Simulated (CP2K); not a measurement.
# AlClF2 (SMILES [F][Al]([F])[Cl]) at PBE/TZV2P-MOLOPT-PBE-GTH (core potential)

Aim: the energy change on altering one bond length of AlClF2 at PBE/TZV2P-MOLOPT-PBE-GTH (core potential), from 2 runs. 

The results are computed with CP2K 2026.2.

1 further run of the same task is left out (set aside as unsound or not needed).

## Step 1: Starting point

The species is AlClF2 (4 atoms), meant as a singlet with charge 0. SMILES: `[F][Al]([F])[Cl]`. The shape is that of a PBE0-D4/def2-TZVP optimisation.

Bond lengths: F1–Al2 1.631 Å, Al2–F3 1.631 Å, Al2–Cl4 2.061 Å. Angles: F1–Al2–F3 119.0°, F1–Al2–Cl4 120.5°, F3–Al2–Cl4 120.5°.

## Step 2: The energy at PBE/TZV2P-MOLOPT-PBE-GTH (core potential)

Input file job.inp:

```
&FORCE_EVAL
  METHOD QUICKSTEP
  &DFT
    BASIS_SET_FILE_NAME BASIS_MOLOPT_UZH
    POTENTIAL_FILE_NAME POTENTIAL_UZH
    CHARGE 0
    MULTIPLICITY 1
    &QS
      METHOD GPW
      EPS_DEFAULT 1.0E-10
    &END QS
    &MGRID
      CUTOFF 400
      REL_CUTOFF 50
      NGRIDS 4
    &END MGRID
    &POISSON
      PERIODIC NONE
      POISSON_SOLVER MULTIPOLE
    &END POISSON
    &SCF
      SCF_GUESS ATOMIC
      EPS_SCF 1.0E-06
      MAX_SCF 150
      ADDED_MOS 3
      &DIAGONALIZATION
        ALGORITHM STANDARD
      &END DIAGONALIZATION
      &MIXING
        METHOD PULAY_MIXING
        ALPHA 0.4
        NBUFFER 8
      &END MIXING
    &END SCF
    &XC
      &XC_FUNCTIONAL PBE
      &END XC_FUNCTIONAL
    &END XC
    &PRINT
      &MOMENTS
        PERIODIC F
        REFERENCE COM
        MAX_MOMENT 1
      &END MOMENTS
      &MO ON
        ENERGIES T
        OCCUPATION_NUMBERS T
        NDIGITS 6
        &EACH
          QS_SCF 0
        &END EACH
        ADD_LAST NUMERIC
      &END MO
      &HIRSHFELD OFF
      &END HIRSHFELD
    &END PRINT
  &END DFT
  &SUBSYS
    &CELL
      ABC [angstrom] 9.3 9.6 9.2
      PERIODIC NONE
    &END CELL
    &COORD
      F      0.997200     0.721760     1.149640
      Al     0.069280    -0.050750     0.053570
      F      0.273490    -1.653820    -0.164660
      Cl    -1.339980     0.982810    -1.038560
    &END COORD
    &TOPOLOGY
      &CENTER_COORDINATES
      &END CENTER_COORDINATES
    &END TOPOLOGY
    &KIND F
      BASIS_SET TZV2P-MOLOPT-PBE-GTH-q7
      POTENTIAL GTH-PBE-q7
    &END KIND
    &KIND Al
      BASIS_SET TZV2P-MOLOPT-PBE-GTH-q3
      POTENTIAL GTH-PBE-q3
    &END KIND
    &KIND Cl
      BASIS_SET TZV2P-MOLOPT-PBE-GTH-q7
      POTENTIAL GTH-PBE-q7
    &END KIND
  &END SUBSYS
&END FORCE_EVAL

&GLOBAL
  PROJECT_NAME job
  RUN_TYPE ENERGY
  PRINT_LEVEL MEDIUM
&END GLOBAL
```

Launch:

```bash
$ OMP_NUM_THREADS=1 cp2k.psmp job.inp > job.out
```

Log:

```text
CP2K| version string:                                       CP2K version 2026.2
[...]
 GLOBAL| Method name                                                        CP2K
[...]
 GLOBAL| Run type                                                         ENERGY
[...]
 DFT| Spin restricted Kohn-Sham (RKS) calculation                            RKS
 DFT| Multiplicity                                                             1
[...]
 DFT| Charge                                                                   0
[...]
 FUNCTIONAL| PBE:
 QS| Method:                                                                 GPW
[...]
 QS| Density cutoff [a.u.]:                                                200.0
[...]
 QS| Relative density cutoff [a.u.]:                                        25.0
[...]
                             - Atoms:                                          4
[...]
                             - Spherical basis functions:                    116
[...]
 Number of electrons:                                                         24
[...]
     1 NoMix/Diag. 0.40E+00    1.2     1.79162616       -65.4853167209 -6.55E+01
[...]
    16 Pulay/Diag. 0.40E+00    1.2     0.00000046       -65.7202445781  1.78E-06
  *** SCF run converged in    16 steps ***
[...]
  Overlap energy of the core charge distribution:               0.00000000960155
  Self energy of the core charge distribution:               -168.05000888732556
  Core Hamiltonian energy:                                     45.29475323556834
  Hartree energy:                                              70.14961539712330
  Exchange-correlation energy:                                -13.11460433307151
  Total energy:                                               -65.72024457810386
[...]
                     Mulliken Population Analysis
 #  Atom  Element  Kind  Atomic population                           Net charge
       1     F        1          7.474136                             -0.474136
       2     Al       2          1.742629                              1.257371
       3     F        1          7.474127                             -0.474127
       4     Cl       3          7.309107                             -0.309107
 # Total charge                             24.000000                  0.000000
[...]
  Dipole moment [Debye]
    X= -0.3258989E+00 Y=  0.2519355E+00 Z= -0.2573958E+00  Total=      0.4857305
 ENERGY| Total FORCE_EVAL ( QS ) energy [hartree]            -65.720244578103859
[...]
```

Wall time 20 s (1 thread of Arm Neoverse V1, shared host); peak memory 1.2 GiB.

## Step 3: The distorted shape at the same level

Input file molecule.xyz:

```xyz
4

F      1.136386     0.837635     1.314049
Al     0.069280    -0.050750     0.053570
F      0.273490    -1.653820    -0.164660
Cl    -1.339980     0.982810    -1.038560
```

Input file qs.inp:

```
&GLOBAL
   PROJECT_NAME qs
   RUN_TYPE ENERGY
   PRINT_LEVEL MEDIUM
&END
&FORCE_EVAL
   METHOD QS
   &DFT
      BASIS_SET_FILE_NAME BASIS_MOLOPT_UZH
      POTENTIAL_FILE_NAME POTENTIAL_UZH
      CHARGE 0
      MULTIPLICITY 1
      &QS
         METHOD GPW
         EPS_DEFAULT 1.0E-10
      &END
      &MGRID
         CUTOFF 400
         REL_CUTOFF 50
         NGRIDS 4
      &END
      &POISSON
         PERIODIC NONE
         POISSON_SOLVER MULTIPOLE
      &END
      &SCF
         SCF_GUESS ATOMIC
         EPS_SCF 1.0E-06
         MAX_SCF 150
         ADDED_MOS 5
         &DIAGONALIZATION
            ALGORITHM STANDARD
         &END
         &MIXING
            METHOD DIRECT_P_MIXING
            ALPHA 0.4
         &END
      &END
      &XC
         &XC_FUNCTIONAL PBE
         &END
      &END
      # extra output
      &PRINT
         &MOMENTS
            PERIODIC F
            REFERENCE COM
            MAX_MOMENT 1
         &END
         &MO ON
            ENERGIES T
            OCCUPATION_NUMBERS T
            NDIGITS 6
            &EACH
               QS_SCF 0
            &END
            ADD_LAST NUMERIC
         &END
         &HIRSHFELD OFF
         &END
      &END
   &END
   # structure
   &SUBSYS
      # box in angstrom
      &CELL
         ABC [angstrom] 9.5 9.6 9.4
         PERIODIC NONE
      &END
      &TOPOLOGY
         COORD_FILE_NAME molecule.xyz
         COORD_FILE_FORMAT XYZ
         &CENTER_COORDINATES
         &END
      &END
      &KIND F
         BASIS_SET TZV2P-MOLOPT-PBE-GTH-q7
         POTENTIAL GTH-PBE-q7
      &END
      &KIND Al
         BASIS_SET TZV2P-MOLOPT-PBE-GTH-q3
         POTENTIAL GTH-PBE-q3
      &END
      &KIND Cl
         BASIS_SET TZV2P-MOLOPT-PBE-GTH-q7
         POTENTIAL GTH-PBE-q7
      &END
   &END
&END
```

Launch:

```bash
$ OMP_NUM_THREADS=1 cp2k.psmp qs.inp > qs.out
```

Log:

```text
CP2K| version string:                                       CP2K version 2026.2
[...]
 GLOBAL| Method name                                                        CP2K
[...]
 GLOBAL| Run type                                                         ENERGY
[...]
 DFT| Spin restricted Kohn-Sham (RKS) calculation                            RKS
 DFT| Multiplicity                                                             1
[...]
 DFT| Charge                                                                   0
[...]
 FUNCTIONAL| PBE:
 QS| Method:                                                                 GPW
[...]
 QS| Density cutoff [a.u.]:                                                200.0
[...]
 QS| Relative density cutoff [a.u.]:                                        25.0
[...]
                             - Atoms:                                          4
[...]
                             - Spherical basis functions:                    116
[...]
 Number of electrons:                                                         24
[...]
     1 P_Mix/Diag. 0.40E+00    1.1     1.78455734       -65.4486986563 -6.54E+01
[...]
    16 DIIS/Diag.  0.17E-05    1.1     0.00000079       -65.6998387207 -2.42E-13
  *** SCF run converged in    16 steps ***
[...]
  Overlap energy of the core charge distribution:               0.00000000523799
  Self energy of the core charge distribution:               -168.05000888732556
  Core Hamiltonian energy:                                     45.04187552149558
  Hartree energy:                                              70.35665009233004
  Exchange-correlation energy:                                -13.04835545245373
  Total energy:                                               -65.69983872071569
[...]
                     Mulliken Population Analysis
 #  Atom  Element  Kind  Atomic population                           Net charge
       1     F        1          7.536882                             -0.536882
       2     Al       2          1.718291                              1.281709
       3     F        1          7.461014                             -0.461014
       4     Cl       3          7.283813                             -0.283813
 # Total charge                             24.000000                 -0.000000
[...]
  Dipole moment [Debye]
    X= -0.9231869E+00 Y= -0.1180127E+00 Z= -0.9295945E+00  Total=      1.3154266
 ENERGY| Total FORCE_EVAL ( QS ) energy [hartree]            -65.699838720715690
[...]
```

Wall time 20 s (1 thread of Arm Neoverse V1, shared host); peak memory 0.73 GiB.

## Step 4: Outcome

At PBE/TZV2P-MOLOPT-PBE-GTH (core potential):

| quantity | value |
| --- | --- |
| first shape: total energy | -65.72024 Eh |
| first shape: dipole moment | 0.49 D |
| first shape: HOMO energy | -8.47 eV |
| first shape: LUMO energy | -2.25 eV |
| first shape: HOMO–LUMO gap | 6.23 eV |
| distorted shape: total energy | -65.69984 Eh |
| distorted shape: dipole moment | 1.32 D |
| distorted shape: HOMO energy | -8.63 eV |
| distorted shape: LUMO energy | -2.81 eV |
| distorted shape: HOMO–LUMO gap | 5.81 eV |
| energy change with the F1–Al2 bond stretched from 1.631 to 1.875 Å | 0.555 eV |

What this shows: With the F1–Al2 bond stretched from 1.631 to 1.875 Å the energy rises by 0.56 eV (53.6 kJ/mol). The first shape isn't relaxed at this level, so the change isn't measured from a minimum.
